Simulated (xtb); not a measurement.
# C2H6BF (SMILES CB(C)F): a chain of runs

Wanted: an optimisation with harmonic vibrations (singlet C2H6BF, GFN1-xTB), then an optimisation with harmonic vibrations (singlet SnH3ClO, GFN1-xTB), then an optimisation with harmonic vibrations (singlet C2H9BClFOSn, GFN1-xTB) of C2H6BF and its partners. 

The calculation is run with xtb 6.7.1 later snapshot.

### Step 1. The system as given

The species is C2H6BF (10 atoms), meant as a singlet with charge 0. SMILES: `CB(C)F`. Geometry: relaxed at GFN2-xTB. The run starts from this shape.

Bond lengths: C1–B2 1.581 Å, B2–C3 1.581 Å, B2–F4 1.326 Å, C1–H5 1.088 Å, C1–H6 1.088 Å, C1–H7 1.087 Å, C3–H8 1.088 Å, C3–H9 1.087 Å, C3–H10 1.088 Å. Some angles: C1–B2–C3 123.7°, C1–B2–F4 118.2°, C3–B2–F4 118.2°, B2–C1–H5 110.9°, B2–C1–H6 111.4°, B2–C1–H7 112.4°, B2–C3–H8 110.8°, B2–C3–H9 112.4°, B2–C3–H10 111.4°, H5–C1–H6 106.1°.

### Step 2. An optimisation with harmonic vibrations at GFN1-xTB (run 1)

Contents of struc.tmol:

```
$coord
     -1.488216014927      1.925782099084     -1.050952286949  c
     -0.210194236842     -0.760123436369     -0.774107409692  b
      1.595911506769     -1.510363605107      1.483586185921  c
     -0.677069973192     -2.479320675509     -2.535842383897  f
     -0.066310489713      3.403982565550     -1.203150829027  h
     -2.618366723759      2.390994876444      0.602387996747  h
     -2.702043796557      2.049502468463     -2.702365049999  h
      3.272438730014     -0.320592037043      1.503522796536  h
      2.216497566096     -3.464548287844      1.374378913179  h
      0.677353432111     -1.235313967668      3.302523169918  h
$end
```

Started as:

```
$ xtb struc.tmol --chrg 0 --uhf 0 --gfn 1 --ohess tight > xtb.out
```

What it wrote:

```text
* xtb version 6.7.1
[...]
          :  # basis functions                  28          :
[...]
          :  # electrons                        24          :
[...]
          :  Hamiltonian                  GFN1-xTB          :
[...]
          :  net charge                          0          :
          :  unpaired electrons                  0          :
[...]
   *** convergence criteria satisfied after 11 iterations ***
[...]
   *** GEOMETRY OPTIMIZATION CONVERGED AFTER 5 ITERATIONS ***
[...]
   *** convergence criteria satisfied after 3 iterations ***
[...]
         ::                     SUMMARY                     ::
         :::::::::::::::::::::::::::::::::::::::::::::::::::::
         :: total energy             -14.081025127239 Eh    ::
         :: gradient norm              0.000644886388 Eh/a0 ::
         :: HOMO-LUMO gap              5.760141159123 eV    ::
         ::.................................................::
         :: SCC energy               -14.225366305255 Eh    ::
         :: -> electrostatic           0.020989486537 Eh    ::
         :: repulsion energy           0.146597953315 Eh    ::
         :: dispersion energy         -0.002256775298 Eh    ::
         :: halogen bond corr.         0.000000000000 Eh    ::
         :: add. restraining           0.000000000000 Eh    ::
         :: total charge               0.000000000000 e     ::
         :::::::::::::::::::::::::::::::::::::::::::::::::::::
[...]
        12        2.0000           -0.4531715             -12.3314 (HOMO)
        13                         -0.2414902              -6.5713 (LUMO)
[...]
 projected vibrational frequencies (cm⁻¹)
eigval :       -0.00    -0.00     0.00     0.00     0.00     0.00
eigval :      -66.74   -34.73   272.01   351.90   374.59   730.93
eigval :      752.32   833.95   906.09   928.30  1187.19  1240.49
eigval :     1355.54  1365.21  1449.66  1453.48  1454.56  1459.78
eigval :     3028.53  3028.98  3063.10  3064.56  3090.44  3091.07
 reduced masses (amu)
    1:      3.12    2:      6.40    3:      6.46    4:      3.73    5:      3.19    6:      5.40
    7:      1.01    8:      1.11    9:      2.35   10:      2.17   11:      3.91   12:      4.02
[...]
          | TOTAL ENERGY              -14.081025127239 Eh   |
          | TOTAL ENTHALPY            -13.997102846820 Eh   |
          | TOTAL FREE ENERGY         -14.029269218403 Eh   |
          | GRADIENT NORM               0.000644886456 Eh/α |
[...]
```

Standard error:

```text
normal termination of xtb
```

It also wrote vibspectrum:

```text
$vibrational spectrum
#  mode     symmetry     wave number   IR intensity    selection rules
#                         cm**(-1)      (km*mol⁻¹)        IR
     1                      -0.00         0.00000          -
     2                      -0.00         0.00000          -
     3                       0.00         0.00000          -
     4                       0.00         0.00000          -
     5                       0.00         0.00000          -
     6                       0.00         0.00000          -
     7        a            -66.74         0.00634         NO
     8        a            -34.73         1.04267         YES
     9        a            272.01         0.10698         YES
    10        a            351.90         2.48171         YES
    11        a            374.59        11.35408         YES
    12        a            730.93         0.28476         YES
    13        a            752.32         0.00093         NO
    14        a            833.95         3.15162         YES
    15        a            906.09         2.51139         YES
    16        a            928.30       163.17834         YES
    17        a           1187.19       184.52549         YES
    18        a           1240.49       379.73109         YES
    19        a           1355.54        91.56498         YES
    20        a           1365.21       176.58400         YES
    21        a           1449.66         0.00607         NO
    22        a           1453.48         3.23277         YES
    23        a           1454.56        18.38648         YES
    24        a           1459.78         1.84735         YES
    25        a           3028.53         0.30476         YES
    26        a           3028.98         1.19259         YES
    27        a           3063.10         0.01793         YES
    28        a           3064.56        13.55249         YES
    29        a           3090.44         8.90489         YES
    30        a           3091.07        10.01673         YES
$end
```

Run time: 0.29 s. Hardware: 1 thread of Arm Neoverse V1, shared host.

### Step 3. SnH3ClO: an optimisation with harmonic vibrations at GFN1-xTB (run 2)

Contents of struc.tmol:

```
$coord
     -2.676419110307     -1.026499230897     -0.538571945518  o
      0.440684132263      0.751355107151      0.316151180650  sn
      3.454419355816     -2.331166147338      1.210936500660  cl
     -2.472139716235     -2.264269842527     -1.849663930784  h
      1.559590970654      2.380299026579     -2.220239223823  h
     -0.226767134955      2.369527587668      2.994082071857  h
$end
```

Started as:

```
$ xtb struc.tmol --ohess tight --gfn 1 -u 0 | tee xtb.out
```

What it wrote:

```text
* xtb version 6.7.1
[...]
          :  # basis functions                  30          :
[...]
          :  # electrons                        20          :
[...]
          :  Hamiltonian                  GFN1-xTB          :
[...]
          :  net charge                          0          :
          :  unpaired electrons                  0          :
[...]
   *** convergence criteria satisfied after 9 iterations ***
[...]
   *** GEOMETRY OPTIMIZATION CONVERGED AFTER 11 ITERATIONS ***
[...]
   *** convergence criteria satisfied after 3 iterations ***
[...]
         ::                     SUMMARY                     ::
         :::::::::::::::::::::::::::::::::::::::::::::::::::::
         :: total energy             -13.078856413613 Eh    ::
         :: gradient norm              0.000632028143 Eh/a0 ::
         :: HOMO-LUMO gap              6.159063740493 eV    ::
         ::.................................................::
         :: SCC energy               -13.118001559291 Eh    ::
         :: -> electrostatic           0.050632800354 Eh    ::
         :: repulsion energy           0.040743553146 Eh    ::
         :: dispersion energy         -0.001598407469 Eh    ::
         :: halogen bond corr.         0.000000000000 Eh    ::
         :: add. restraining           0.000000000000 Eh    ::
         :: total charge              -0.000000000000 e     ::
         :::::::::::::::::::::::::::::::::::::::::::::::::::::
[...]
        10        2.0000           -0.4595222             -12.5042 (HOMO)
        11                         -0.2331808              -6.3452 (LUMO)
[...]
 projected vibrational frequencies (cm⁻¹)
eigval :       -0.00    -0.00    -0.00    -0.00     0.00     0.00
eigval :      127.02   215.20   356.94   399.75   433.53   494.61
eigval :      528.56   619.24   649.29  1879.03  2025.99  3802.89
 reduced masses (amu)
    1:      9.38    2:     14.90    3:     16.64    4:     30.42    5:     14.83    6:      5.97
    7:      7.04    8:      1.20    9:     34.42   10:      1.09   11:      1.29   12:      1.05
   13:      2.50   14:      1.20   15:      1.07   16:      1.01   17:      1.02   18:      1.07
 IR intensities (km·mol⁻¹)
[...]
          | TOTAL ENERGY              -13.078856413613 Eh   |
          | TOTAL ENTHALPY            -13.045926918971 Eh   |
          | TOTAL FREE ENERGY         -13.082685869779 Eh   |
          | GRADIENT NORM               0.000632029050 Eh/α |
[...]
```

Standard error:

```text
normal termination of xtb
```

It also wrote vibspectrum:

```text
$vibrational spectrum
#  mode     symmetry     wave number   IR intensity    selection rules
#                         cm**(-1)      (km*mol⁻¹)        IR
     1                      -0.00         0.00000          -
     2                      -0.00         0.00000          -
     3                      -0.00         0.00000          -
     4                      -0.00         0.00000          -
     5                       0.00         0.00000          -
     6                       0.00         0.00000          -
     7        a            127.02         9.24969         YES
     8        a            215.20       268.75873         YES
     9        a            356.94        98.00995         YES
    10        a            399.75        30.69650         YES
    11        a            433.53       264.58491         YES
    12        a            494.61         4.29033         YES
    13        a            528.56       198.97586         YES
    14        a            619.24       189.19777         YES
    15        a            649.29        40.64320         YES
    16        a           1879.03       267.57206         YES
    17        a           2025.99       859.62903         YES
    18        a           3802.89        49.23178         YES
$end
```

Wall time 0.18 s (1 thread of Arm Neoverse V1, shared host).

### Step 4. C2H9BClFOSn: an optimisation with harmonic vibrations at GFN1-xTB (run 3)

Contents of xcontrol:

```
$chrg 0
$spin 0
$end
```

Contents of coord:

```
$coord
     -1.488216014927      1.925782099084     -1.050952286949  c
     -0.210194236842     -0.760123436369     -0.774107409692  b
      1.595911506769     -1.510363605107      1.483586185921  c
     -0.677069973192     -2.479320675509     -2.535842383897  f
     -0.066310489713      3.403982565550     -1.203150829027  h
     -2.618366723759      2.390994876444      0.602387996747  h
     -2.702043796557      2.049502468463     -2.702365049999  h
      3.272438730014     -0.320592037043      1.503522796536  h
      2.216497566096     -3.464548287844      1.374378913179  h
      0.677353432111     -1.235313967668      3.302523169918  h
      0.303282145741     -0.207832079186     -7.449319280536  o
     -0.533072842496      1.466238500097    -10.628254361904  sn
     -2.853562037230      5.062651876917     -9.595594623841  cl
      1.119114708265      0.879232874005     -6.247037725527  h
      2.125507253195      2.515055396526    -12.101560437707  h
     -2.427844535874     -0.589878009802    -12.183083222724  h
$end
```

Started as:

```
$ xtb coord -I xcontrol --gfn 1 --ohess tight | tee run.log
```

What it wrote:

```text
* xtb version 6.7.1
[...]
          :  # basis functions                  58          :
[...]
          :  # electrons                        44          :
[...]
          :  Hamiltonian                  GFN1-xTB          :
[...]
          :  net charge                          0          :
          :  unpaired electrons                  0          :
[...]
   *** convergence criteria satisfied after 10 iterations ***
[...]
   *** GEOMETRY OPTIMIZATION CONVERGED AFTER 65 ITERATIONS ***
[...]
   *** convergence criteria satisfied after 3 iterations ***
[...]
         ::                     SUMMARY                     ::
         :::::::::::::::::::::::::::::::::::::::::::::::::::::
         :: total energy             -27.165970833289 Eh    ::
         :: gradient norm              0.000480899423 Eh/a0 ::
         :: HOMO-LUMO gap              5.688747718077 eV    ::
         ::.................................................::
         :: SCC energy               -27.346586897965 Eh    ::
         :: -> electrostatic           0.069327271052 Eh    ::
         :: repulsion energy           0.186286748375 Eh    ::
         :: dispersion energy         -0.005670683699 Eh    ::
         :: halogen bond corr.         0.000000000000 Eh    ::
         :: add. restraining           0.000000000000 Eh    ::
         :: total charge              -0.000000000000 e     ::
         :::::::::::::::::::::::::::::::::::::::::::::::::::::
[...]
        22        2.0000           -0.4520284             -12.3003 (HOMO)
        23                         -0.2429708              -6.6116 (LUMO)
[...]
 projected vibrational frequencies (cm⁻¹)
eigval :       -0.00    -0.00    -0.00     0.00     0.00     0.00
eigval :      -39.03     4.98    12.68    25.20    34.15    41.86
eigval :       57.62    92.98   150.20   275.53   345.41   347.73
eigval :      364.70   373.17   417.19   497.12   509.50   542.38
eigval :      624.58   663.98   719.95   742.53   854.85   894.57
eigval :      927.57  1191.31  1213.41  1352.05  1363.42  1444.45
eigval :     1450.90  1451.74  1455.26  1882.21  2025.28  3026.80
eigval :     3026.92  3063.58  3064.83  3093.93  3098.17  3725.95
[...]
          | TOTAL ENERGY              -27.165970833289 Eh   |
          | TOTAL ENTHALPY            -27.046189291833 Eh   |
          | TOTAL FREE ENERGY         -27.102285180823 Eh   |
          | GRADIENT NORM               0.000480899591 Eh/α |
[...]
```

Standard error:

```text
normal termination of xtb
```

It took 2.2 s on 1 thread of Arm Neoverse V1, shared host.

### Step 5. What came out

| quantity | value |
| --- | --- |
| run 1, GFN1-xTB: total energy at the end | -14.08103 Eh |
| run 1, GFN1-xTB: dipole moment | 1.98 D |
| run 1, GFN1-xTB: HOMO energy | -12.33 eV |
| run 1, GFN1-xTB: LUMO energy | -6.57 eV |
| run 1, GFN1-xTB: HOMO–LUMO gap | 5.76 eV |
| run 1, GFN1-xTB: dispersion energy | -5.93 kJ/mol |
| run 1, GFN1-xTB: lowest harmonic wavenumber | 67i cm⁻¹ (imaginary) |
| run 1, GFN1-xTB: highest harmonic wavenumber | 3091 cm⁻¹ |
| SnH3ClO: total energy at the end | -13.07886 Eh |
| SnH3ClO: dipole moment | 2.51 D |
| SnH3ClO: HOMO energy | -12.50 eV |
| SnH3ClO: LUMO energy | -6.35 eV |
| SnH3ClO: HOMO–LUMO gap | 6.16 eV |
| SnH3ClO: dispersion energy | -4.20 kJ/mol |
| SnH3ClO: lowest harmonic wavenumber | 127 cm⁻¹ |
| SnH3ClO: highest harmonic wavenumber | 3803 cm⁻¹ |
| SnH3ClO: zero-point energy | 69.0 kJ/mol |
| C2H9BClFOSn: total energy at the end | -27.16597 Eh |
| C2H9BClFOSn: dipole moment | 1.15 D |
| C2H9BClFOSn: HOMO energy | -12.30 eV |
| C2H9BClFOSn: LUMO energy | -6.61 eV |
| C2H9BClFOSn: HOMO–LUMO gap | 5.69 eV |
| C2H9BClFOSn: dispersion energy | -14.89 kJ/mol |
| C2H9BClFOSn: lowest harmonic wavenumber | 39i cm⁻¹ (imaginary) |
| C2H9BClFOSn: highest harmonic wavenumber | 3726 cm⁻¹ |

2 modes are imaginary (lowest 67i cm⁻¹): a higher-order saddle point. All 12 modes (SnH3ClO) are real, so the shape is a minimum at this level. 1 mode is imaginary (lowest 39i cm⁻¹); so small a value may be numerical noise or a very soft motion. Mulliken charges (C2H9BClFOSn) run from -0.59 on O11 to +0.42 on B2.
